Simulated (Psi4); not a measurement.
# UCAM-B3LYP/def2-SVP (sweep point 7) run of CHBrF (SMILES F[CH]Br)

Aim: the vertical ionisation energy of CHBrF at UCAM-B3LYP/def2-SVP (sweep point 7), from 2 runs. 

The results are computed with Psi4 1.11.

4 further runs of the same task are left out: 4 set aside as unsound or not needed.

## Step 1: The system as given

The species is CHBrF (4 atoms), meant as a doublet with charge 0. SMILES: `F[CH]Br`. Geometry: relaxed at PBE0-D4/def2-TZVP.

Bond lengths: F1–C2 1.322 Å, C2–Br3 1.863 Å, C2–H4 1.086 Å. Angles: F1–C2–Br3 115.3°, F1–C2–H4 114.5°, Br3–C2–H4 116.6°.

## Step 2: The energy at UCAM-B3LYP/def2-SVP (sweep point 7)

Contents of calc.inp:

```
memory 1600 mb

molecule {
  0 2
  F     -0.273300    -1.047600     0.789100
  C      0.224500    -0.188500    -0.084400
  Br    -1.030200     0.869300    -0.965500
  H      1.134400     0.306500     0.240500
  units angstrom
  symmetry c1
}

set basis def2-SVP
set reference uks
set puream true
set scf_type pk
set dft_radial_points 150
set dft_spherical_points 974
set maxiter 150

result, w = energy('cam-b3lyp', return_wfn=True)
```

Started as:

```sh
$ psi4 -n 1 calc.inp calc.out
```

calc.out:

```text
[...]
  Running in c1 symmetry.
[...]
  Nuclear repulsion =  155.414723972861935
[...]
  Multiplicity = 2
[...]
  Nalpha       = 26
  Nbeta        = 25
[...]
    Number of basis functions: 65
[...]
   @UKS iter   1: -2712.03515153893750   -1.45750e+00   1.97409e-02 ADIIS/DIIS
[...]
   @UKS iter  10: -2712.28887774351142   -8.69431e-09   3.17420e-07 DIIS
[...]
   @S^2 Observed:                7.536577497E-01
[...]
    Orbital Energies [Eh]
    ---------------------
    Alpha Occupied:
       1A   -482.874872     2A    -62.551189     3A    -56.385177
       4A    -56.382048     5A    -56.381576     6A    -24.798953
       7A    -10.393878     8A     -8.781099     9A     -6.615962
      10A     -6.604112    11A     -6.602921    12A     -2.732344
      13A     -2.729055    14A     -2.728181    15A     -2.718756
      16A     -2.718738    17A     -1.320154    18A     -0.912181
      19A     -0.740136    20A     -0.619168    21A     -0.577148
      22A     -0.571076    23A     -0.449620    24A     -0.402112
      25A     -0.371458    26A     -0.286118
    Alpha Virtual:
[...]
  @UKS Final Energy: -2712.28887774351142
   => Energetics <=
    Nuclear Repulsion Energy =            155.4147239728619354
    One-Electron Energy =               -4081.7888055101389000
    Two-Electron Energy =                1297.5788973522332981
    DFT Exchange-Correlation Energy =     -83.4936935584674274
    Empirical Dispersion Energy =           0.0000000000000000
    VV10 Nonlocal Energy =                  0.0000000000000000
    Total Energy =                      -2712.2888777435109660
[...]
 Multipole Moments:
 ------------------------------------------------------------------------------------
     Multipole            Electronic (a.u.)      Nuclear  (a.u.)        Total (a.u.)
 ------------------------------------------------------------------------------------
 L = 1.  Multiply by 2.5417464519 to convert [e a0] to [Debye]
 Dipole X            :         -3.3804447            3.7188110            0.3383663
 Dipole Y            :          2.7654464           -2.4958808            0.2695655
 Dipole Z            :         -2.8696677            2.9056500            0.0359823
 Magnitude           :                                                    0.4341106
[...]
```

Wall time 20 s (1 thread of Intel Xeon Platinum 8488C (Sapphire Rapids), shared host); peak memory 1.1 GiB.

## Step 3: The singlet cation at the same level

Contents of chbrf.inp:

```
memory 1.6 GB

molecule mol {
  1 1
  F     -0.273300    -1.047600     0.789100
  C      0.224500    -0.188500    -0.084400
  Br    -1.030200     0.869300    -0.965500
  H      1.134400     0.306500     0.240500
  units angstrom
  symmetry c1
}

set {
  puream true
  scf_type pk
  dft_radial_points 150
  dft_spherical_points 974
}

energy('cam-b3lyp/def2-SVP')
```

Started as:

```sh
$ psi4 chbrf.inp chbrf.out -n 1
```

chbrf.out:

```text
[...]
  Running in c1 symmetry.
[...]
  Nuclear repulsion =  155.414723972861935
[...]
  Multiplicity = 1
[...]
  Nalpha       = 25
  Nbeta        = 25
[...]
    Number of basis functions: 65
[...]
   @RKS iter   1: -2711.66069063303621   -1.08304e+00   2.00071e-02 DIIS/ADIIS
[...]
   @RKS iter  10: -2711.95162617304777   -1.64373e-08   2.87717e-07 DIIS
[...]
    Orbital Energies [Eh]
    ---------------------
    Doubly Occupied:
       1A   -483.180345     2A    -62.855532     3A    -56.690054
       4A    -56.686987     5A    -56.684926     6A    -25.113324
       7A    -10.758658     8A     -9.084718     9A     -6.920654
      10A     -6.909692    11A     -6.902839    12A     -3.037118
      13A     -3.035102    14A     -3.029718    15A     -3.021070
      16A     -3.020475    17A     -1.620647    18A     -1.203396
      19A     -1.028400    20A     -0.914797    21A     -0.865266
      22A     -0.851437    23A     -0.738652    24A     -0.663260
      25A     -0.642214
[...]
  @RKS Final Energy: -2711.95162617304777
   => Energetics <=
    Nuclear Repulsion Energy =            155.4147239728619354
    One-Electron Energy =               -4066.4153396407482433
    Two-Electron Energy =                1282.2758827110371840
    DFT Exchange-Correlation Energy =     -83.2268932161989028
    Empirical Dispersion Energy =           0.0000000000000000
    VV10 Nonlocal Energy =                  0.0000000000000000
    Total Energy =                      -2711.9516261730477709
[...]
 Multipole Moments:
 ------------------------------------------------------------------------------------
     Multipole            Electronic (a.u.)      Nuclear  (a.u.)        Total (a.u.)
 ------------------------------------------------------------------------------------
 L = 1.  Multiply by 2.5417464519 to convert [e a0] to [Debye]
 Dipole X            :         -2.6001506            3.7188110            1.1186604
 Dipole Y            :          2.3460428           -2.4958808           -0.1498381
 Dipole Z            :         -2.5893893            2.9056500            0.3162607
 Magnitude           :                                                    1.1721235
[...]
```

It took 14 s on 1 thread of Intel Xeon Platinum 8488C (Sapphire Rapids), shared host; peak memory 1.1 GiB.

## Step 4: Outcome

Level: UCAM-B3LYP/def2-SVP (sweep point 7).

```
                                          quantity           value
                       doublet CHBrF: total energy  -2712.28888 Eh
                      doublet CHBrF: dipole moment          1.10 D
 doublet CHBrF: HOMO energy (highest over α and β)        -7.79 eV
  doublet CHBrF: LUMO energy (lowest over α and β)        -0.64 eV
                               doublet CHBrF: ⟨S²⟩           0.754
                      singlet cation: total energy  -2711.95163 Eh
                       singlet cation: HOMO energy       -17.48 eV
                       singlet cation: LUMO energy       -10.39 eV
                     singlet cation: HOMO–LUMO gap         7.08 eV
vertical ionisation energy (to the singlet cation)        9.177 eV
```

What this shows: The vertical ionisation energy comes to 9.18 eV (885 kJ/mol). Only the singlet of the ionised species was computed; a triplet could lie lower.
